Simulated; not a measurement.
# CoBi3: one candidate structure

Where does CoBi3 go from the start given, BiF3 (D0_3) type (Fm-3m, No. 225)?

Computed with an electronic-structure code (DFT PBE, scalar-relativistic, plane waves, PAW, unless a step's input says otherwise).

1 further run of the same task is left out (it didn't finish).

## (1) The structure to begin with

Symmetry: Fm-3m, No. 225, cubic system. Conventional cell: a = 7.718 Å, b = 7.718 Å, c = 7.718 Å, α = 90.00°, β = 90.00°, γ = 90.00°. Co (site symmetry m-3m) is surrounded by 8 Bi at 3.34 Å. Bi (site symmetry m-3m) has 8 Bi at 3.34 Å as nearest neighbours. Around Bi (site symmetry -43m) lie 4 Co at 3.34 Å and 4 Bi at 3.34 Å.

Structure file:

```
CELL_PARAMETERS angstrom
0.00000 3.85918 3.85918
3.85918 0.00000 3.85918
3.85918 3.85918 0.00000
ATOMIC_POSITIONS crystal
Co 0.00000 0.00000 0.00000
Bi 0.50000 0.50000 0.50000
Bi 0.25000 0.25000 0.25000
Bi 0.75000 0.75000 0.75000
```

## (2) Quick check of gap, pressure and forces

input.yaml reads:

```yaml
crystal:
  lattice:
    - [0.0, 3.8591849423, 3.8591849423]
    - [3.8591849423, 0.0, 3.8591849423]
    - [3.8591849423, 3.8591849423, 0.0]
  atoms:
    - { symbol: Co, position: [0.0, 0.0, 0.0], spin: 3.0 }
    - { symbol: Bi, position: [0.5, 0.5, 0.5] }
    - { symbol: Bi, position: [0.25, 0.25, 0.25] }
    - { symbol: Bi, position: [0.75, 0.75, 0.75] }
basis:
  ecutwfc: 420
kpoints:
  mp_grid: { grid: [4, 4, 4] }
hamiltonian:
  xc: pbe
scf:
  occupations: { method: gaussian, width: 0.1 }
  lower_state_search: "off"
output:
  forces: true
  stress: true
  eigenvalues: true
  populations: true
magnetization:
  spin_polarized: true
```

On the command line:

```bash
$ dft run input.yaml --threads 1 --pin off --max-ram 2560MiB --backend cpu --events-out ev --progress --plain --runs-dir out
```

Standard output (excerpt; [...] marks lines left out):

```text
Warning: RAYON_NUM_THREADS=1 ignored (pool sized by the plan → 1); use --threads N
[...]
Pseudopotentials: kind: paw
Pseudopotential: Co, paw, valence charge 17, recommended cutoff 420 eV (normal), Co.paw
Pseudopotential: Bi, paw, valence charge 15, recommended cutoff 420 eV (normal), Bi.paw
Functional definition: PBE
[...]
Crystal: 4 atoms, lattice volume = 114.952 Å³
Basis set: ecut = 420 eV, 2229 PW (Γ), exchange–correlation on 80×80×80 points (8 copies of the dense FFT grid, shifted against one another)
Bands: 39, of which v1, the nominal top of the filled ones, is band 31 counted from 1 (30 counted from 0)
Symmetry: 48 space group operations
Space group: Fm-3m (ITA 225), of the structure as read, at distance tolerance 4.9e-5 Å
Magnetic group: BNS 225.116 (UNI 1618), of the structure as read, at distance tolerance 4.9e-5 Å
k-points: 8 of 64
[...]
Starting moments: Σ|m| = 3 μB on 1 of 4 sites
[...]
SCF iter   1: F=—  HF=-42316.620789 eV  |F-HF|=—  |Δ(HF+E_count)|=         —  Δρ=2.11e-1 (↑1.35e-2 ↓2.11e-1)  dr2=5.08e1  dr2_m=1.22e1  M=0.407 μB ∫|m|=0.473 μB  β_m=0.30  ethr=3.10e-3  ⟨swp⟩=8.3  Hψ=2495  notcnv=0
[...]
spin=Collinear: Resta preconditioning applied to the charge; magnetization (m = ρ↑ − ρ↓) channel mixes plain (no charge-response kernel on spin).
[...]
spin=Collinear: Kerker preconditioning applied to the charge; magnetization (m = ρ↑ − ρ↓) channel mixes plain (no charge-response kernel on spin).
[...]
SCF iter  19: F=-42313.257571 eV  HF=-42313.257571 eV  |F-HF|=8.37e-10  |Δ(HF+E_count)|=   7.41e-9  Δρ=7.24e-7 (↑3.46e-7 ↓7.24e-7)  dr2=1.04e-9  dr2_m=5.60e-11  M=1.839 μB ∫|m|=2.159 μB  ethr=5.10e-11  ⟨swp⟩=2.2  Hψ=1610  notcnv=0
[...]
SCF converged after 19 iterations
Magnetization: 1.8386 μB (31.9193 up, 30.0807 down)
Absolute magnetization: 2.1605 μB (∫|ρ↑−ρ↓|, with the PAW one-centre terms)
Spin contamination: 0.2097 ħ² per cell (⟨S²⟩ above its minimum at these occupations)
Per-site moments (μB) at R_I (Å): [(1.9730105298718494, 1.3786377816478506), (-0.0006329027081105965, 1.3786377816478506), (-0.025380874357554883, 1.3786377816478508), (-0.0253808743575551, 1.3786377816478506)]
Free energy (F): -42313.257571 eV
[...]
E sigma→0 (E₀):  -42313.246035 eV
Entropy (-TS):   -0.023072 eV (-5.768 meV/atom)
Fermi energy:    11.085291 eV
[...]
--- Forces (eV/Å), atoms counted from 1 ---
  atom   1  Co    -0.00000000     0.00000000    -0.00000000
  atom   2  Bi     0.00000000    -0.00000000     0.00000000
  atom   3  Bi    -0.00000000    -0.00000000     0.00000000
  atom   4  Bi     0.00000000     0.00000000     0.00000000
[...]
--- Stress (GPa, compression-positive) ---
       -3.304580       0.000000       0.000000
        0.000000      -3.304580       0.000000
        0.000000      -0.000000      -3.304580
  P = ⅓ Tr σ = -3.3046 GPa (-33.046 kbar)
--- Band table (eV; the first three rows and the last of 16) ---
[...]
--- Löwdin populations: 4 sites ---
  site symbol       q [e]    m [muB]
     0     Co     16.5956     1.9987
     1     Bi     14.9301    -0.0226
     2     Bi     15.1000    -0.0466
     3     Bi     15.1000    -0.0466
  spilling = 0.004424 (of n_electrons = 62.000000)
```

Run time: 7.9 s. Hardware: 1 thread of Intel Xeon Platinum 8375C at 2.90GHz (Ice Lake), shared host; peak memory 0.47 GiB.

Site by site:

| atom | moment in the atom's sphere (μB) | Löwdin electrons |
| --- | --- | --- |
| Co1 | 1.97 | 16.60 |
| Bi2 | 0.00 | 14.93 |
| Bi3 | -0.03 | 15.10 |
| Bi4 | -0.03 | 15.10 |

The Löwdin counts miss 0.27 of the 62 electrons, which the atomic orbitals do not span, so they are no charges.

From the probe: pressure -3.3 GPa, largest force 0.00 eV/Å, gap on this mesh none (metal). The gap decides the next run's mesh: 10×10×10 points.

## (3) Full relaxation

input.yaml reads:

```yaml
crystal:
  lattice:
    - [0.0, 3.8591849423, 3.8591849423]
    - [3.8591849423, 0.0, 3.8591849423]
    - [3.8591849423, 3.8591849423, 0.0]
  atoms:
    - { symbol: Co, position: [0.0, 0.0, 0.0], spin: 2.17 }
    - { symbol: Bi, position: [0.5, 0.5, 0.5] }
    - { symbol: Bi, position: [0.25, 0.25, 0.25] }
    - { symbol: Bi, position: [0.75, 0.75, 0.75] }
basis:
  ecutwfc: 420
kpoints:
  mp_grid: { grid: [10, 10, 10] }
hamiltonian:
  xc: pbe
scf:
  occupations: { method: gaussian, width: 0.1 }
output:
  forces: true
  stress: true
  eigenvalues: true
  populations: true
  write_density: true
  write_potential: true
  elf: true
  volumetric_format: npy
magnetization:
  spin_polarized: true
relax:
  adjacent_minimum: "off"
  f_tol: 0.01
  max_steps: 80
  cell: { stress_tol: 0.05 }
```

On the command line:

```bash
$ dft run input.yaml --threads 1 --pin off --max-ram 2560MiB --backend cpu --events-out ev --progress --plain --runs-dir out
```

Standard output (excerpt; [...] marks lines left out):

```text
Warning: RAYON_NUM_THREADS=1 ignored (pool sized by the plan → 1); use --threads N
[...]
[... 4 set-up lines as earlier in the session ...]
[...]
Crystal: 4 atoms, lattice volume = 114.952 Å³
Basis set: ecut = 420 eV, 2229 PW (Γ), exchange–correlation on 80×80×80 points (8 copies of the dense FFT grid, shifted against one another)
Bands: 39, of which v1, the nominal top of the filled ones, is band 31 counted from 1 (30 counted from 0)
[... 2 set-up lines as earlier in the session ...]
Magnetic group: BNS 225.116 (UNI 1618), of the structure as read, at distance tolerance 4.9e-5 Å
k-points: 47 of 1000
[...]
Starting moments: Σ|m| = 2.17 μB on 1 of 4 sites
[...]
  P = ⅓ Tr σ = 0.0172 GPa (0.172 kbar)
--- Band table (eV; the first three rows and the last of 94) ---
[...]
--- Relaxed structure (3 steps of the walk, 3 accepted, 1 SCFs on fresh bases) ---
  F+E_penalty+E_count = -42313.34181532 eV   max|allowed force component| = 1.203e-16 eV/Å   (the final SCF, on the basis selected at the relaxed cell)
  cell:  # Å, volume = 105.8357 Å³
    - [1.9107645123358464e-34, 3.7543442030986123, 3.7543442030986123]
    - [3.7543442030986123, 3.8215290246716924e-35, 3.7543442030986123]
    - [3.7543442030986123, 3.7543442030986123, 5.09537203289559e-35]
  atoms:
    - { symbol: Co, position: [4.421726326820436e-36, -6.777171310882584e-35, 5.367092430816405e-35] }
    - { symbol: Bi, position: [0.5, 0.5, 0.5] }
    - { symbol: Bi, position: [0.25, 0.25, 0.25] }
    - { symbol: Bi, position: [0.75, 0.75, 0.75] }
--- Löwdin populations: 4 sites ---
  site symbol       q [e]    m [muB]
     0     Co     16.6045     1.7169
     1     Bi     14.8965     0.0006
     2     Bi     15.0862    -0.0499
     3     Bi     15.0862    -0.0499
  spilling = 0.005267 (of n_electrons = 62.000000)
```

Wall time 2.4 min (1 thread of Intel Xeon Platinum 8375C at 2.90GHz (Ice Lake), shared host); peak memory 0.68 GiB.

Step by step:

```
step  E - E(step 1) (eV/cell)  largest force component (eV/Å)  pressure (GPa)  volume (Å³)
   1                   0.0000                          0.0000           -3.11       114.95
   2                  -0.1022                          0.0000           -0.06       106.01
   3                  -0.1022                          0.0000            0.02       105.84
   4                  -0.0996                          0.0000            0.02       105.84
```

Step 1 is the start. Step 4 repeats the geometry before it on a plane-wave basis chosen anew for that cell, so its energy need not be comparable with the rows above.

Lengths and angles in the start's conventional setting:

|  | before | after | change |
| --- | --- | --- | --- |
| a (Å) | 7.718 | 7.509 | -2.7 % |
| b (Å) | 7.718 | 7.509 | -2.7 % |
| c (Å) | 7.718 | 7.509 | -2.7 % |
| volume (Å³/atom) | 28.74 | 26.46 | -7.9 % |
| shortest distance (Å) | 3.342 | 3.251 | -2.7 % |
| space group (0.01 Å) | Fm-3m | Fm-3m | same |

The run keeps the 48 symmetry operations of the start, so it could not have lowered the symmetry.

Site by site:

| atom | moment in the atom's sphere (μB) | Löwdin electrons |
| --- | --- | --- |
| Co1 | 1.72 | 16.60 |
| Bi2 | 0.02 | 14.90 |
| Bi3 | -0.03 | 15.09 |
| Bi4 | -0.03 | 15.09 |

The Löwdin counts miss 0.33 of the 62 electrons, which the atomic orbitals do not span, so they are no charges.

Axes a, b and c in the maps are those of this run's conventional cell (a, b, c = 7.509, 7.509, 7.509 Å).

Density in a lattice plane of the grid's cell (edges 7.51 and 7.51 Å, at 0.000 of the third edge), which holds Co and Bi.

Ten even steps from '0' (0.09 e/Å³) to '9' (57.22 e/Å³):
```
210000000000100000000001
000000000000000000000000
000000000000000000000000
000000000000000000000000
000000000000000000000000
000000000000000000000000
000000000000000000000000
000000000000000000000000
100000000001210000000000
110000000004940000000001
100000000001210000000000
000000000000000000000000
000000000000000000000000
000000000000000000000000
000000000000000000000000
000000000000000000000000
000000000000000000000000
000000000000000000000000
210000000000100000000001
940000000001110000000004
```
Columns run along the first of these edges and rows up along the second, over one cell in 24 and 20 even steps from the bottom left corner. Atoms in the plane (fractional): Co at (0.00, 0.00), Co at (0.50, 0.50), Bi at (0.00, 0.50), Bi at (0.50, 1.00).

ELF in the same plane.

Values, 12 rows by 12 columns:
```
0.39 0.18 0.18 0.18 0.33 0.45 0.30 0.44 0.33 0.18 0.18 0.18
0.13 0.18 0.20 0.17 0.21 0.33 0.37 0.33 0.21 0.17 0.20 0.18
0.18 0.18 0.17 0.16 0.17 0.18 0.18 0.18 0.17 0.15 0.17 0.18
0.37 0.33 0.21 0.17 0.20 0.18 0.13 0.18 0.20 0.17 0.21 0.33
0.30 0.45 0.33 0.18 0.18 0.18 0.39 0.18 0.18 0.18 0.33 0.44
0.39 0.30 0.37 0.18 0.13 0.39 0.98 0.39 0.13 0.18 0.37 0.30
0.30 0.44 0.33 0.18 0.18 0.18 0.39 0.18 0.18 0.18 0.33 0.45
0.37 0.33 0.21 0.17 0.20 0.18 0.13 0.18 0.20 0.17 0.21 0.33
0.18 0.18 0.17 0.15 0.17 0.18 0.18 0.18 0.17 0.16 0.17 0.18
0.13 0.18 0.20 0.17 0.21 0.33 0.37 0.33 0.21 0.17 0.20 0.18
0.39 0.18 0.18 0.18 0.33 0.44 0.30 0.45 0.33 0.18 0.18 0.18
0.98 0.39 0.13 0.18 0.37 0.30 0.39 0.30 0.37 0.18 0.13 0.39
```
Columns run along the first of these edges and rows up along the second, over one cell in 12 and 12 even steps from the bottom left corner. Atoms in the plane (fractional): Co at (0.00, 0.00), Co at (0.50, 0.50), Bi at (0.00, 0.50), Bi at (0.50, 1.00).

Both are smooth fields of the valence electrons: close to the nuclei they are not physical.

Spin density (up less down) in a lattice plane of the grid's cell (edges 7.51 and 7.51 Å, at 0.000 of the third edge), which holds Co and Bi.

Values in e/Å³, 12 rows by 12 columns:
```
0.48 0.08 0.00 0.00 0.00 0.00 0.00 0.00 0.00 0.00 0.00 0.08
0.01 0.00 0.00 0.00 0.00 0.00 0.00 0.00 0.00 0.00 0.00 0.00
0.00 0.00 0.00 0.00 0.00 0.00 0.00 0.00 0.00 0.00 0.00 0.00
0.00 0.00 0.00 0.00 0.00 0.00 0.01 0.00 0.00 0.00 0.00 0.00
0.00 0.00 0.00 0.00 0.00 0.08 0.48 0.08 0.00 0.00 0.00 0.00
0.00 0.00 0.00 0.00 0.01 0.48 7.08 0.48 0.01 0.00 0.00 0.00
0.00 0.00 0.00 0.00 0.00 0.08 0.48 0.08 0.00 0.00 0.00 0.00
0.00 0.00 0.00 0.00 0.00 0.00 0.01 0.00 0.00 0.00 0.00 0.00
0.00 0.00 0.00 0.00 0.00 0.00 0.00 0.00 0.00 0.00 0.00 0.00
0.01 0.00 0.00 0.00 0.00 0.00 0.00 0.00 0.00 0.00 0.00 0.00
0.48 0.08 0.00 0.00 0.00 0.00 0.00 0.00 0.00 0.00 0.00 0.08
7.08 0.48 0.01 0.00 0.00 0.00 0.00 0.00 0.00 0.00 0.01 0.48
```
Columns run along the first of these edges and rows up along the second, over one cell in 12 and 12 even steps from the bottom left corner. Atoms in the plane (fractional): Co at (0.00, 0.00), Co at (0.50, 0.50), Bi at (0.00, 0.50), Bi at (0.50, 1.00).

## (4) Relaxation repeated from the new cell

input.yaml reads:

```yaml
crystal:
  lattice:
    - [0.0, 3.7543442031, 3.7543442031]
    - [3.7543442031, 0.0, 3.7543442031]
    - [3.7543442031, 3.7543442031, 0.0]
  atoms:
    - { symbol: Co, position: [0.0, 0.0, 0.0], spin: 1.89 }
    - { symbol: Bi, position: [0.5, 0.5, 0.5] }
    - { symbol: Bi, position: [0.25, 0.25, 0.25] }
    - { symbol: Bi, position: [0.75, 0.75, 0.75] }
basis:
  ecutwfc: 420
kpoints:
  mp_grid: { grid: [10, 10, 10] }
hamiltonian:
  xc: pbe
scf:
  occupations: { method: gaussian, width: 0.1 }
output:
  forces: true
  stress: true
  eigenvalues: true
  populations: true
magnetization:
  spin_polarized: true
relax:
  adjacent_minimum: "off"
  f_tol: 0.01
  max_steps: 80
  cell: { stress_tol: 0.05 }
```

On the command line:

```bash
$ dft run input.yaml --threads 1 --pin off --max-ram 2560MiB --backend cpu --events-out ev --progress --plain --runs-dir out
```

Standard output (excerpt; [...] marks lines left out):

```text
Warning: RAYON_NUM_THREADS=1 ignored (pool sized by the plan → 1); use --threads N
[...]
[... 4 set-up lines as earlier in the session ...]
[...]
Crystal: 4 atoms, lattice volume = 105.836 Å³
Basis set: ecut = 420 eV, 2085 PW (Γ), exchange–correlation on 72×72×72 points (8 copies of the dense FFT grid, shifted against one another)
Bands: 39, of which v1, the nominal top of the filled ones, is band 31 counted from 1 (30 counted from 0)
[... 1 set-up line as earlier in the session ...]
Space group: Fm-3m (ITA 225), of the structure as read, at distance tolerance 4.7e-5 Å
Magnetic group: BNS 225.116 (UNI 1618), of the structure as read, at distance tolerance 4.7e-5 Å
k-points: 47 of 1000
[...]
Starting moments: Σ|m| = 1.89 μB on 1 of 4 sites
[...]
        0.017158       0.000000       0.000000
        0.000000       0.017158       0.000000
       -0.000000       0.000000       0.017158
  P = ⅓ Tr σ = 0.0172 GPa (0.172 kbar)
--- Band table (eV; the first three rows and the last of 94) ---
[...]
--- Relaxed structure (1 steps of the walk, 1 accepted, 1 SCFs on fresh bases) ---
  F+E_penalty+E_count = -42313.34181532 eV   max|allowed force component| = 5.674e-18 eV/Å   (the final SCF, on the basis selected at the relaxed cell)
  cell:  # Å, volume = 105.8357 Å³
    - [0.0, 3.7543442031, 3.7543442031]
    - [3.7543442031, 0.0, 3.7543442031]
    - [3.7543442031, 3.7543442031, 0.0]
  atoms:
    - { symbol: Co, position: [0.0, 0.0, 0.0] }
    - { symbol: Bi, position: [0.5, 0.5, 0.5] }
    - { symbol: Bi, position: [0.25, 0.25, 0.25] }
    - { symbol: Bi, position: [0.75, 0.75, 0.75] }
--- Löwdin populations: 4 sites ---
  site symbol       q [e]    m [muB]
     0     Co     16.6045     1.7169
     1     Bi     14.8965     0.0006
     2     Bi     15.0862    -0.0499
     3     Bi     15.0862    -0.0499
  spilling = 0.005267 (of n_electrons = 62.000000)
```

It took 92 s on 1 thread of Intel Xeon Platinum 8375C at 2.90GHz (Ice Lake), shared host; peak memory 0.65 GiB.

The steps of the relaxation:

```csv
step,energy from step 1 (eV/cell),largest force component (eV/Å),pressure (GPa),volume (Å³)
1,0.0000,0.0000,0.02,105.84
2,0.0000,0.0000,0.02,105.84
```

Step 1 is the start. Step 2 repeats the geometry before it on a plane-wave basis chosen anew for that cell, so its energy need not be comparable with the rows above.

Lengths and angles in the start's conventional setting:

|  | before | after | change |
| --- | --- | --- | --- |
| a (Å) | 7.509 | 7.509 | 0.0 % |
| b (Å) | 7.509 | 7.509 | 0.0 % |
| c (Å) | 7.509 | 7.509 | 0.0 % |
| volume (Å³/atom) | 26.46 | 26.46 | 0.0 % |
| shortest distance (Å) | 3.251 | 3.251 | 0.0 % |
| space group (0.01 Å) | Fm-3m | Fm-3m | same |

Forces and stress were held to the start's 48 operations: a distortion of lower symmetry was not tested.

Per atom:

| atom | moment in the atom's sphere (μB) | Löwdin electrons |
| --- | --- | --- |
| Co1 | 1.72 | 16.60 |
| Bi2 | 0.02 | 14.90 |
| Bi3 | -0.03 | 15.09 |
| Bi4 | -0.03 | 15.09 |

The Löwdin counts miss 0.33 of the 62 electrons, which the atomic orbitals do not span, so they are no charges.

(Part 1 of 2 ends here.)
